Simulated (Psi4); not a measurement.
# InCl3 (SMILES [Cl][In]([Cl])[Cl]): DSD-PBEP86/def2-SVP (core potential, density fitting for correlation)

What is the vertical singlet–triplet gap of InCl3 at DSD-PBEP86/def2-SVP (core potential, density fitting for correlation)? 

The results are computed with Psi4 1.11.

5 further runs of the same task are left out: 2 that didn't finish, 3 set aside as unsound or not needed.

**1. Starting point**

The species is InCl3 (4 atoms), meant as a singlet with charge 0. As SMILES, `[Cl][In]([Cl])[Cl]`. The coordinates come from a PBE0-D4/def2-TZVP relaxation.

Bond lengths: Cl1–In2 2.293 Å, In2–Cl3 2.293 Å, In2–Cl4 2.293 Å. Angles: Cl1–In2–Cl3 120.0°, Cl1–In2–Cl4 120.0°, Cl3–In2–Cl4 120.0°.

**2. A single-point energy at DSD-PBEP86/def2-SVP (core potential, density fitting for correlation)**

Input file job.inp:

```
memory 2200 MB

molecule mol {
  Cl    -0.202900     0.521500     2.213600
  In     0.014400    -0.014800    -0.005300
  Cl     1.015900    -1.985200    -0.615300
  Cl    -0.772000     1.418300    -1.613200
  symmetry c1
  no_reorient
  no_com
}

set globals {
  basis                def2-SVP
  puream               true
  e_convergence        1e-09
  d_convergence        1e-08
  scf_type             pk
  dft_radial_points    99
  dft_spherical_points 590
  num_frozen_docc      19
}

e_tot, wfn = energy("dsd-pbep86", return_wfn=True)
```

Command:

```bash
$ psi4 -n 1 job.inp job.out
```

job.out (excerpt; [...] marks lines left out):

```text
[...]
    !!!  WARNING: ECP capability is in beta. Please check occupations closely.  !!!
[...]
  Running in c1 symmetry.
[...]
  Nuclear repulsion =  362.685155561282500
[...]
  Multiplicity = 1
[...]
  Nalpha       = 36
  Nbeta        = 36
[...]
    Number of basis functions: 80
[...]
   @RKS iter   1: -1568.65582814062623   -1.24724e+00   4.07338e-03 DIIS/ADIIS
[...]
   @RKS iter  10: -1568.71973195557098   -1.11413e-11   5.47118e-09 DIIS
[...]
    Orbital Energies [Eh]
    ---------------------
    Doubly Occupied:
       1A   -103.649695     2A   -103.649680     3A   -103.649641
       4A    -10.185393     5A    -10.185388     6A    -10.185344
       7A     -7.756966     8A     -7.756958     9A     -7.756914
      10A     -7.753155    11A     -7.753148    12A     -7.753105
      13A     -7.752842    14A     -7.752834    15A     -7.752791
      16A     -5.224822    17A     -3.537305    18A     -3.531474
      19A     -3.531472    20A     -1.053802    21A     -1.053798
      22A     -1.053013    23A     -1.026872    24A     -1.026869
      25A     -0.980527    26A     -0.962867    27A     -0.962833
      28A     -0.556432    29A     -0.473288    30A     -0.473262
      31A     -0.448527    32A     -0.427542    33A     -0.427511
      34A     -0.424683    35A     -0.424680    36A     -0.422149
[...]
  @RKS Final Energy: -1568.71973195557098
   => Energetics <=
    Nuclear Repulsion Energy =            362.6851555612824995
    One-Electron Energy =               -2963.7298501012196539
    Two-Electron Energy =                1061.2362535341526382
    DFT Exchange-Correlation Energy =     -28.9112909497865331
    Empirical Dispersion Energy =           0.0000000000000000
    VV10 Nonlocal Energy =                  0.0000000000000000
    Total Energy =                      -1568.7197319555709782
[...]
 Multipole Moments:
 ------------------------------------------------------------------------------------
     Multipole            Electronic (a.u.)      Nuclear  (a.u.)        Total (a.u.)
 ------------------------------------------------------------------------------------
 L = 1.  Multiply by 2.5417464519 to convert [e a0] to [Debye]
 Dipole X            :         -1.8870761            1.8885923            0.0015161
 Dipole Y            :          2.0464456           -2.0458175            0.0006281
 Dipole Z            :          0.6879916           -0.6889941           -0.0010026
 Magnitude           :                                                    0.0019231
[...]
```

Wall time 15 s (1 thread of Intel Xeon at 2.50GHz (Skylake/Cascade Lake), shared host); peak memory 0.62 GiB.

**3. The triplet**

Input file cl3in.dat:

```
memory 2.2 GB

molecule mol {
  0 3
  Cl
  In 1 2.29311
  Cl 2 2.292941 1 119.98613
  Cl 2 2.292933 3 120.02216 1 -179.92967
  symmetry c1
}

set basis def2-SVP
set reference uks
set puream true
set e_convergence 1e-09
set d_convergence 1e-08
set scf_type pk
set dft_radial_points 99
set dft_spherical_points 590
set num_frozen_docc 19
set maxiter 100

result, w = energy('dsd-pbep86', return_wfn=True)
print_variables()
```

Command:

```bash
$ psi4 -i cl3in.dat -o cl3in.out -n 1
```

cl3in.out (excerpt; [...] marks lines left out):

```text
[...]
    !!!  WARNING: ECP capability is in beta. Please check occupations closely.  !!!
[...]
  Running in c1 symmetry.
[...]
  Nuclear repulsion =  362.685177819238334
[...]
  Multiplicity = 3
[...]
  Nalpha       = 37
  Nbeta        = 35
[...]
    Number of basis functions: 80
[...]
   @UKS iter   1: -1568.44015523879739   -9.77672e-01   4.22637e-03 ADIIS/DIIS
[...]
   @UKS iter  20: -1568.51653099136661   -7.73070e-11   7.89245e-09 DIIS
[...]
   @S^2 Observed:                2.012563009E+00
[...]
  @UKS Final Energy: -1568.51653099136661
   => Energetics <=
    Nuclear Repulsion Energy =            362.6851778192383335
    One-Electron Energy =               -2963.9946442038244641
    Two-Electron Energy =                1061.7032164545632895
    DFT Exchange-Correlation Energy =     -28.9102810613439729
    Empirical Dispersion Energy =           0.0000000000000000
    VV10 Nonlocal Energy =                  0.0000000000000000
    Total Energy =                      -1568.5165309913666079
[...]
 Multipole Moments:
 ------------------------------------------------------------------------------------
     Multipole            Electronic (a.u.)      Nuclear  (a.u.)        Total (a.u.)
 ------------------------------------------------------------------------------------
 L = 1.  Multiply by 2.5417464519 to convert [e a0] to [Debye]
 Dipole X            :         -0.0229912            0.0255390            0.0025478
 Dipole Y            :          0.0012776           -0.0012502            0.0000274
 Dipole Z            :         -2.2156662           -0.0098759           -2.2255421
 Magnitude           :                                                    2.2255436
[...]
```

Wall time 29 s (1 thread of Intel Xeon at 2.50GHz (Skylake/Cascade Lake), shared host); peak memory 0.63 GiB.

**4. Summary of results**

Level: DSD-PBEP86/def2-SVP (core potential, density fitting for correlation), 19 core orbitals frozen.

```
                                                         quantity           value
                                            singlet: total energy  -1568.96638 Eh
                       singlet: HOMO energy (SCF part's orbitals)       -11.49 eV
                       singlet: LUMO energy (SCF part's orbitals)        -0.66 eV
                     singlet: HOMO–LUMO gap (SCF part's orbitals)        10.83 eV
                                            triplet: total energy  -1568.75653 Eh
triplet: HOMO energy (SCF part's orbitals) (highest over α and β)        -5.60 eV
                                                    triplet: ⟨S²⟩           2.013
                 vertical energy of the triplet above the singlet        5.710 eV
```

At this shape the triplet lies 5.71 eV (551 kJ/mol) above the singlet.
